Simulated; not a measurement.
From input file to script: TlClO4, space group F-43m.

```yaml
crystal:
  lattice:
    - [0.0, 3.805, 3.805]
    - [3.805, 0.0, 3.805]
    - [3.805, 3.805, 0.0]
  atoms:
    - { symbol: Tl, position: [0.5, 0.5, 0.5] }
    - { symbol: Cl, position: [0.0, 0.0, 0.0] }
    - { symbol: O, position: [0.127, 0.127, 0.127] }
    - { symbol: O, position: [0.619, 0.127, 0.127] }
    - { symbol: O, position: [0.127, 0.127, 0.619] }
    - { symbol: O, position: [0.127, 0.619, 0.127] }
kpoints:
  mp_grid: { grid: [5, 5, 5] }
hamiltonian:
  xc: lda
scf:
  occupations: { method: fermi_dirac, width: 0.15 }
basis:
  ecutwfc: 470
output:
  forces: true
```

The program run on that file:
```console
$ dft run input.yaml --threads 1 --pin off --max-ram 3072MiB --backend cpu --events-out ev --progress --plain --runs-dir out
band count auto-derived: 29 (N_el = 44.0; filled up to band 22; 28 by the electrons, moments and atoms)
Engine: dft, aarch64-unknown-linux-gnu
Pseudopotentials: kind: paw
Pseudopotential: Tl, paw, valence charge 13, recommended cutoff 420 eV (normal), Tl.paw
Pseudopotential: Cl, paw, valence charge 7, recommended cutoff 420 eV (normal), Cl.paw
Pseudopotential: O, paw, valence charge 6, recommended cutoff 420 eV (normal), O.paw
Functional definition: SPW92
  exchange = slater_x
  correlation = pw_c
Crystal: 6 atoms, lattice volume = 110.178 Å³
Basis set: ecut = 470 eV, 2637 PW (Γ)
Bands: 29, of which v1, the nominal top of the filled ones, is band 22 counted from 1 (21 counted from 0)
Symmetry: 24 space group operations
Space group: F-43m (ITA 216), of the structure as read, at distance tolerance 4.8e-5 Å
k-points: 10 of 125 (time reversal used)
Non-local potential: Tl, projectors of the file, l = 0: 2, l = 1: 2, l = 2: 2, l = 3: 1
Non-local potential: Cl, projectors of the file, l = 0: 2, l = 1: 2, l = 2: 2
Non-local potential: O, projectors of the file, l = 0: 2, l = 1: 2, l = 2: 1
PAW form: soft (Blöchl's): semilocal exchange-correlation on the pseudo side does not see the compensation charge
PAW frozen core: Tl, regenerated for the run's functional, and the local potential with it (the file was generated under x = pbe(κ = 0.804, μ = 0.2195149727645171), c = pbe(β = 0.06672455060314922))
PAW frozen core: Cl, regenerated for the run's functional, and the local potential with it (the file was generated under x = pbe(κ = 0.804, μ = 0.2195149727645171), c = pbe(β = 0.06672455060314922))
PAW frozen core: O, regenerated for the run's functional, and the local potential with it (the file was generated under x = pbe(κ = 0.804, μ = 0.2195149727645171), c = pbe(β = 0.06672455060314922))
PAW one-centre angular grid: Tl, 590 points (default); XC on 64 Gauss nodes
PAW one-centre angular grid: Cl, 110 points (default); XC on 64 Gauss nodes
PAW one-centre angular grid: O, 110 points (default); XC on 64 Gauss nodes
Initial density: superposition of atomic densities (neutral atoms: chi_scale 0, normalization atom), corrected by the library's trained network
Initial wavefunctions: pseudopotential atomic-orbital guess
Functional: x = slater, c = lda
SCF iter   1: F=—  HF=-14399.993958 eV  |F-HF|=—  |Δ(HF+E_count)|=         —  Δρ=1.16e-2  dr2=1.26e-1  ethr=1.77e-3  ⟨swp⟩=6.1  Hψ=1353  notcnv=0
preconditioner: auto → Resta (q_TF=auto, 2.341 Å⁻¹)  ε∞=4.7  [insulator: Δε(μ)=1.110 eV  Ē_g=12.158 eV  σ=0.150 eV  W_gap=0.87  n_scr=26 (ndim 8)  ℏωp=23.5 eV  f_vac=0.159  D(μ)=0.05/eV (n_scr^D=0)  ε∞_Penn≈4.7]
SCF iter   2: F=—  HF=-14399.960883 eV  |F-HF|=—  |Δ(HF+E_count)|=   3.31e-2  Δρ=3.84e-3  dr2=1.52e-2  ethr=2.87e-4  ⟨swp⟩=2.4  Hψ=559  notcnv=0
SCF iter   3: F=—  HF=-14399.957177 eV  |F-HF|=—  |Δ(HF+E_count)|=   3.71e-3  Δρ=1.90e-3  dr2=3.64e-3  ethr=3.45e-5  ⟨swp⟩=2.3  Hψ=441  notcnv=0
SCF iter   4: F=—  HF=-14399.956072 eV  |F-HF|=—  |Δ(HF+E_count)|=   1.11e-3  Δρ=4.48e-4  dr2=2.16e-4  ethr=8.26e-6  ⟨swp⟩=3.0  Hψ=511  notcnv=0
SCF iter   5: F=—  HF=-14399.956046 eV  |F-HF|=—  |Δ(HF+E_count)|=   2.58e-5  Δρ=1.03e-4  dr2=1.92e-5  ethr=4.91e-7  ⟨swp⟩=2.5  Hψ=341  notcnv=0
SCF iter   6: F=—  HF=-14399.956064 eV  |F-HF|=—  |Δ(HF+E_count)|=   1.80e-5  Δρ=3.05e-5  dr2=2.70e-6  ethr=4.36e-8  ⟨swp⟩=1.9  Hψ=304  notcnv=0
SCF iter   7: F=—  HF=-14399.956068 eV  |F-HF|=—  |Δ(HF+E_count)|=   3.30e-6  Δρ=1.14e-5  dr2=2.68e-7  ethr=6.13e-9  ⟨swp⟩=2.7  Hψ=458  notcnv=0
SCF iter   8: F=-14399.956068 eV  HF=-14399.956068 eV  |F-HF|=2.51e-8  |Δ(HF+E_count)|=   4.42e-7  Δρ=3.82e-6  dr2=1.83e-8  ethr=2.50e-10  ⟨swp⟩=4.0  Hψ=918  notcnv=0
SCF 1 converged in 8 iterations: F = -14399.956068 eV  dr2 = 1.83e-8
  greatest PAW one-centre occupation: 0.967 electrons in one spin orbital (limit 2), on the Tl atom at site 0 (counted from 0), in its partial waves of l = 2
SCF converged after 8 iterations
Free energy (F): -14399.956068 eV
Harris-Foulkes:  -14399.956068 eV  (|F-HF|=2.51e-8)
Internal energy: -14399.950051 eV  (E = F + TS)
E sigma→0 (E₀):  -14399.953060 eV
Entropy (-TS):   -0.006017 eV (-1.003 meV/atom)
Fermi energy:    2.715815 eV
--- Per-component energies (eV) ---
  E_band       = -241.250976
  E_kinetic    = 1166.004216
  E_local      = -3201.299777  (includes V_loc(G=0)·N_el)
  E_nonlocal   = 551.727645
  E_hartree    = 1139.312562
  E_xc         = -615.896520
  E_vxc        = -625.572186  (∫ρ·V_xc dr)
  E_paw        = -11073.767854  (= ΣΔE_a)
  E_vpaw       = -410.744542  (= ΣTr[D̂ρ^β])
  E_aug_tail   = 0.005882  (compensation charges beyond the density's cutoff)
  E_ewald      = -2366.472821
  E_core_change = 0.436617  (= ΣΔE_core)
  E_smearing   = -0.006017  (= −TS)
  E_closure    = 0.000000  (closes the sum)
  Σ components = -14399.956068   (vs F -14399.956068, Δ=0.00e0)
--- Forces (eV/Å), atoms counted from 1 ---
  atom   1  Tl     0.00000000    -0.00000000    -0.00000000
  atom   2  Cl     0.00000000    -0.00000000     0.00000000
  atom   3  O     -2.86999111    -2.86999111    -2.86999111
  atom   4  O     -2.86999111     2.86999111     2.86999111
  atom   5  O      2.86999111     2.86999111    -2.86999111
  atom   6  O      2.86999111    -2.86999111     2.86999111
  max |Σ_I F_I| component: 1.78e-15 eV/Å
```

Script `deck_tlclo4.py`:
```python
"""TlClO4 from an input typed as a mapping."""

import dft as az
import numpy as np

inputs = {
    "crystal": {
        "lattice": [[0.0, 3.805, 3.805], [3.805, 0.0, 3.805], [3.805, 3.805, 0.0]],
        "atoms": [
            {"symbol": "Tl", "position": [0.5, 0.5, 0.5]},
            {"symbol": "Cl", "position": [0.0, 0.0, 0.0]},
            {"symbol": "O", "position": [0.127, 0.127, 0.127]},
            {"symbol": "O", "position": [0.619, 0.127, 0.127]},
            {"symbol": "O", "position": [0.127, 0.127, 0.619]},
            {"symbol": "O", "position": [0.127, 0.619, 0.127]},
        ],
    },
    "kpoints": {"mp_grid": {"grid": [5, 5, 5]}},
    "hamiltonian": {"xc": "lda"},
    "scf": {"occupations": {"method": "fermi_dirac", "width": 0.15}},
    "basis": {"ecutwfc": 470},
    "output": {"forces": True},
}

outcome = az.Session.from_dict(inputs).plan().execute()
data = outcome.report

energy = data["free_energy_ev"]
print("TlClO4: {:.6f} eV = {:.6f} Ry = {:.6f} Ha".format(energy, energy / 13.605693, energy / 27.211386))
print("Fermi level {:.4f} eV, {} k-points, {} symmetry operations".format(data["fermi_energy_ev"], data["n_kpoints"], data["n_symmetry_ops"]))

# forces, one row an atom
forces = np.array(data["forces_ev_ang"])
norms = np.linalg.norm(forces, axis=1)
print("largest force {:.4f} eV/A on atom {}".format(norms.max(), norms.argmax()))
print(np.array2string(forces, precision=4, suppress_small=True))
```

Running `python deck_tlclo4.py` prints:
```text
TlClO4: -14399.956068 eV = -1058.377259 Ry = -529.188630 Ha
Fermi level 2.7158 eV, 10 k-points, 24 symmetry operations
largest force 4.9710 eV/A on atom 4
[[ 0.   -0.   -0.  ]
 [ 0.   -0.   -0.  ]
 [-2.87 -2.87 -2.87]
 [-2.87  2.87  2.87]
 [ 2.87  2.87 -2.87]
 [ 2.87 -2.87  2.87]]
```

Reading the output:
- Total energies depend on the potentials; only differences at equal settings carry meaning. A total without «per atom» is that of the cell as typed.
- An absolute Fermi energy rests on an arbitrary zero of the periodic potential and has no direct meaning.
- An opening on this mesh may only mean that it misses a point where bands touch.
- Spin-orbit coupling, which matters for elements this heavy, is left out.
- The structure is a deposited one; some such entries were measured under pressure or heat, so a shift against it needn't be the functional's error alone.
- Hardware and time: 3 s on 1 thread of Arm Neoverse V2, with other jobs on the host, peak memory 0.38 GiB.

(Lines on the test bed's own set-up are left out of the output.)
